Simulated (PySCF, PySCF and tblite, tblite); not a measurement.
# C₅H₅F₂N₂−: a path driven as rotation about a bond, and NMR exchange, part 2 of 2

PySCF and tblite. Atoms count from 0. The steps go on from the part before.

## (7) Shieldings, saddle of leg 1: CAM-B3LYP/pcSseg-1

The job: settings as JSON, then the geometry in Å.

```
{"job": {"kind": "nmr", "xc": "CAM-B3LYP", "basis": "pcSseg-1", "pop": false}, "charge": -1, "multiplicity": 1}
C      0.634303     0.199078    -1.853286
C      0.529992     0.620230    -0.423285
N      1.152166     1.702262     0.040735
N      0.890230     1.830060     1.347609
C      0.104682     0.826841     1.717594
C     -0.177563    -0.000054     0.621651
C     -0.956070    -1.249501     0.632365
F     -1.421626    -1.632521    -0.603081
F     -2.099147    -1.169744     1.407409
H     -0.348902     0.176191    -2.327301
H      1.068109    -0.801010    -1.936260
H      1.268842     0.904472    -2.386718
H     -0.241046     0.722988     2.734900
H     -0.403972    -2.129291     1.027668
```

The log of the run:

```text
coarse grid: 12832 points
cycle   1  E = -502.2819848044  dE =  1.669e+00  |g| = 8.513e-01  |ddm| = 3.675e+00
cycle   2  E = -502.2304286408  dE =  5.156e-02  |g| = 1.090e+00  |ddm| = 2.070e+00
cycle   3  E = -502.4273842123  dE = -1.970e-01  |g| = 1.165e-01  |ddm| = 1.081e+00
cycle   4  E = -502.4296402523  dE = -2.256e-03  |g| = 6.639e-02  |ddm| = 1.469e-01
cycle   5  E = -502.4305911809  dE = -9.509e-04  |g| = 1.485e-02  |ddm| = 8.647e-02
cycle   6  E = -502.4306351874  dE = -4.401e-05  |g| = 5.391e-03  |ddm| = 2.281e-02
cycle   7  E = -502.4306414285  dE = -6.241e-06  |g| = 8.022e-04  |ddm| = 6.528e-03
final grid: 128096 points
cycle   8  E = -502.5086911166  dE = -3.040e-05  |g| = 5.577e-03  |ddm| = 2.104e-02
cycle   9  E = -502.5086901772  dE =  9.395e-07  |g| = 6.485e-03  |ddm| = 1.001e-02
cycle  10  E = -502.5086964754  dE = -6.298e-06  |g| = 4.391e-04  |ddm| = 4.378e-03
cycle  11  E = -502.5086965115  dE = -3.615e-08  |g| = 1.741e-04  |ddm| = 5.032e-04
cycle  12  E = -502.5086965186  dE = -7.034e-09  |g| = 3.639e-05  |ddm| = 2.107e-04
cycle  13  E = -502.5086965188  dE = -2.597e-10  |g| = 1.849e-05  |ddm| = 5.512e-05
converged SCF energy = -502.5086965188

GIAO shielding tensors (ppm)
atom      isotropic    diamagn.    paramagn.     s11        s22        s33       span
  0 C      167.074     246.005     -78.931    155.852    160.891    184.480     28.629
  1 C       40.458     251.643    -211.185    -53.737     51.482    123.630    177.367
  2 N     -108.934     335.852    -444.786   -310.478   -153.255    136.930    447.407
  3 N     -108.106     333.219    -441.325   -345.737   -153.443    174.862    520.599
  4 C       44.161     247.744    -203.582    -55.597     69.086    118.995    174.592
  5 C       72.457     264.310    -191.854     12.988     71.023    133.359    120.370
  6 C       53.525     233.483    -179.957     22.087     59.490     78.999     56.912
  7 F      310.097     476.694    -166.597    207.199    344.129    378.962    171.763
  8 F      288.349     472.899    -184.551    178.897    337.491    348.658    169.760
  9 H       29.291      30.304      -1.013     24.409     29.143     34.321      9.912
 10 H       29.627      30.455      -0.829     25.402     28.782     34.696      9.294
 11 H       29.550      28.939       0.612     25.168     28.585     34.898      9.730
 12 H       24.648      32.228      -7.580     22.588     23.723     27.634      5.047
 13 H       24.082      27.834      -3.752     22.187     22.922     27.136      4.950
```

It took 23 s on 1 thread of Arm Neoverse V2, shared host; peak memory 0.88 GiB.

In short: HOMO -2.71 eV, LUMO 6.18 eV.

## (8) Shieldings, end: CAM-B3LYP/pcSseg-1

The job: settings as JSON, then the geometry in Å.

```
{"job": {"kind": "nmr", "xc": "CAM-B3LYP", "basis": "pcSseg-1", "pop": false}, "charge": -1, "multiplicity": 1}
C      0.390409     0.341373    -1.881046
C      0.499575     0.647666    -0.423565
N      1.204603     1.671702     0.045205
N      1.115767     1.686650     1.385158
C      0.354492     0.671674     1.764922
C     -0.086840    -0.054224     0.647844
C     -0.942712    -1.236022     0.655129
F     -0.376136    -2.362933     0.074524
F     -2.126537    -1.095410    -0.057068
H     -0.655569     0.333650    -2.195338
H      0.814782    -0.641190    -2.100443
H      0.928630     1.095313    -2.452664
H      0.140693     0.482745     2.807331
H     -1.237451    -1.537538     1.675132
```

The log of the run:

```text
coarse grid: 12832 points
cycle   1  E = -502.2874811758  dE =  1.650e+00  |g| = 8.521e-01  |ddm| = 3.661e+00
cycle   2  E = -502.2386772117  dE =  4.880e-02  |g| = 1.084e+00  |ddm| = 2.070e+00
cycle   3  E = -502.4310903601  dE = -1.924e-01  |g| = 1.146e-01  |ddm| = 1.078e+00
cycle   4  E = -502.4332316167  dE = -2.141e-03  |g| = 6.665e-02  |ddm| = 1.439e-01
cycle   5  E = -502.4341883052  dE = -9.567e-04  |g| = 1.461e-02  |ddm| = 8.832e-02
cycle   6  E = -502.4342310359  dE = -4.273e-05  |g| = 5.443e-03  |ddm| = 2.228e-02
cycle   7  E = -502.4342373601  dE = -6.324e-06  |g| = 8.445e-04  |ddm| = 6.606e-03
final grid: 128096 points
cycle   8  E = -502.5129520352  dE = -2.956e-05  |g| = 5.466e-03  |ddm| = 1.995e-02
cycle   9  E = -502.5129511848  dE =  8.504e-07  |g| = 6.359e-03  |ddm| = 9.285e-03
cycle  10  E = -502.5129572846  dE = -6.100e-06  |g| = 4.439e-04  |ddm| = 4.096e-03
cycle  11  E = -502.5129573217  dE = -3.715e-08  |g| = 1.753e-04  |ddm| = 5.192e-04
cycle  12  E = -502.5129573290  dE = -7.256e-09  |g| = 4.791e-05  |ddm| = 2.320e-04
cycle  13  E = -502.5129573295  dE = -4.781e-10  |g| = 2.091e-05  |ddm| = 6.710e-05
converged SCF energy = -502.5129573295

GIAO shielding tensors (ppm)
atom      isotropic    diamagn.    paramagn.     s11        s22        s33       span
  0 C      168.091     246.522     -78.430    156.529    160.677    187.069     30.540
  1 C       37.444     250.661    -213.217    -58.876     43.831    127.377    186.253
  2 N     -115.575     335.358    -450.932   -321.901   -157.035    132.211    454.112
  3 N     -104.125     333.171    -437.296   -340.578   -144.983    173.185    513.763
  4 C       38.786     248.728    -209.943    -64.598     72.119    108.836    173.434
  5 C       71.944     264.144    -192.200     14.604     60.022    141.205    126.601
  6 C       56.360     232.014    -175.654     36.702     62.514     69.865     33.163
  7 F      288.514     477.209    -188.695    163.944    344.727    356.871    192.927
  8 F      289.228     477.224    -187.996    163.930    346.406    357.347    193.416
  9 H       29.275      30.382      -1.107     24.470     29.224     34.132      9.663
 10 H       29.291      30.278      -0.987     24.667     28.895     34.310      9.643
 11 H       29.511      28.884       0.627     25.083     28.396     35.055      9.971
 12 H       24.652      32.520      -7.868     23.427     23.462     27.068      3.641
 13 H       24.882      28.004      -3.122     22.126     24.112     28.406      6.280
```

Run time: 24 s. Hardware: 1 thread of Arm Neoverse V2, shared host; peak memory 0.9 GiB.

In short: HOMO -2.79 eV, LUMO 6.37 eV.

## (9) Kinetics and line shapes

The job: settings as JSON, then the geometry in Å.

```
{"job": {"smiles": "Cc1[n-]ncc1C(F)F", "charge": -1, "mult": 1, "motion": "rotation", "what": "aryl alkyl", "atoms": [5, 6], "drives": [{"terms": [["t", [4, 5, 6, 7], 0.16666666666666666], ["t", [4, 5, 6, 8], 0.16666666666666666], ["t", [4, 5, 6, 13], 0.16666666666666666], ["t", [1, 5, 6, 7], 0.16666666666666666], ["t", [1, 5, 6, 8], 0.16666666666666666], ["t", [1, 5, 6, 13], 0.16666666666666666]], "by": 180, "n": 12}], "study": "path", "level": {"kind": "nmr", "xc": "CAM-B3LYP", "basis": "pcSseg-1"}, "fields": [60, 400, 700], "first": 2, "seed": 77, "kind": "path"}, "charge": -1, "multiplicity": 1}
C      0.892963     0.016997    -1.745798
C      0.588059     0.582352    -0.395379
N      1.128168     1.717233     0.035537
N      0.673752     1.972333     1.272408
C     -0.154207     1.000374     1.626363
C     -0.264782     0.055172     0.595347
C     -1.049044    -1.174128     0.521757
F     -2.417266    -0.992160     0.672868
F     -0.757886    -2.100812     1.513795
H     -0.013813    -0.068666    -2.351004
H      1.342297    -0.976671    -1.664642
H      1.592348     0.675585    -2.256526
H     -0.641270     0.998803     2.588660
H     -0.920000    -1.706885    -0.435552
```

The log of the run:

```text
stationary points (kcal/mol above the start)
  n  kind          group   xTB      DFT    lowest mode
  0  minimum      Cs       0.00     0.00      30.9
  1  saddle       C1       2.38     1.72     -42.0
  2  minimum      Cs      -0.17    -0.98      44.3

GFN2-xTB energies: T/K, barrier G, reaction G (kcal/mol), k forward, k back (1/s)
 150.00     2.58    -0.22    1.1e+09   5.21e+08
 200.00     2.71    -0.21   9.04e+09   5.34e+09
 250.00     2.86    -0.19   3.28e+10   2.23e+10
 298.15     3.01    -0.17   7.67e+10   5.75e+10
 350.00     3.19    -0.15   1.49e+11   1.21e+11
 400.00     3.36    -0.12   2.42e+11   2.08e+11
 500.00     3.74    -0.06   4.85e+11   4.56e+11

CAM-B3LYP/pcSseg-1 + D3(BJ) energies: T/K, barrier G, reaction G (kcal/mol), k forward, k back (1/s)
 150.00     1.92    -1.03   9.95e+09   3.16e+08
 200.00     2.06    -1.02   4.72e+10   3.67e+09
 250.00     2.20    -1.00   1.23e+11   1.65e+10
 298.15     2.36    -0.98   2.33e+11   4.47e+10
 350.00     2.53    -0.95   3.83e+11   9.74e+10
 400.00     2.71    -0.93   5.53e+11   1.73e+11
 500.00     3.08    -0.87    9.4e+11   3.92e+11
```

Barriers by level (kcal/mol; entropies in cal/(mol K)). Zero-point and thermal terms come from xTB in every row. ΔG‡ leaves symmetry out; the rate counts equivalent paths (a factor of 2); effective ΔG‡, where given, is the barrier that would give that rate by Eyring's equation alone:

```csv
level,ΔE‡,with zero-point,ΔH‡,ΔS‡,ΔG‡ (298 K),ΔE of reaction,k at 298 K (1/s),effective ΔG‡
GFN2-xTB,2.38,2.31,1.75,-4.2,3.01,-0.17,7.7e+10,2.60
CAM-B3LYP/pcSseg-1 + D3(BJ),1.72,1.65,1.10,-4.2,2.36,-0.98,2.3e+11,1.95
```

Sites that the driver pairs across this motion, and where their lines would merge (no couplings; faster rotations or exchange between molecules can average them sooner):

```
nucleus                          sites: shielding (ppm)  proton frequency (MHz)  spread (Hz)  coalescence (K)  lines at 298 K
    ¹⁹F              F7, F8: 284.9; F7, F8 (end): 288.9                     700         2589         below 40               –
    ¹³C                        C4: 43.6; C4 (end): 38.8                     700          849         below 40               –
    ¹⁵N                    N2: -107.8; N2 (end): -115.6                     700          550         below 40               –
    ¹⁵N                    N3: -109.0; N3 (end): -104.1                     700          346         below 40               –
     ¹H                    H12: 24.33; H12 (end): 24.65                     700          228         below 40               –
    ¹³C                      C0: 169.3; C0 (end): 168.1                     700          212         below 40               –
    ¹³C                        C6: 57.3; C6 (end): 56.4                     700          165         below 40               –
     ¹H  H9, H10, H11: 29.51; H9, H10, H11 (end): 29.36                     700          103         below 40               –
```

Rows that set an atom against itself at the end compare its shielding in the two forms.

## (10) Summary of results

This closing draws on all 2 parts.

| quantity | value |
| --- | --- |
| barrier (CAM-B3LYP/pcSseg-1 + D3(BJ)) | ΔE‡ 1.7, ΔG‡(298 K) 2.4 kcal/mol |
| barrier (GFN2-xTB) | ΔE‡ 2.4 kcal/mol |
| rate at 298 K | 2.3e+11 s⁻¹ |
| end of the path | -1.0 kcal/mol from the start |

**Reading.** DFT puts the top 1.7 kcal/mol above the start (xTB: 2.4); the rate from the DFT barrier is 2.3e+11 s⁻¹ at 298 K. An error of 1.4 kcal/mol changes that rate tenfold.
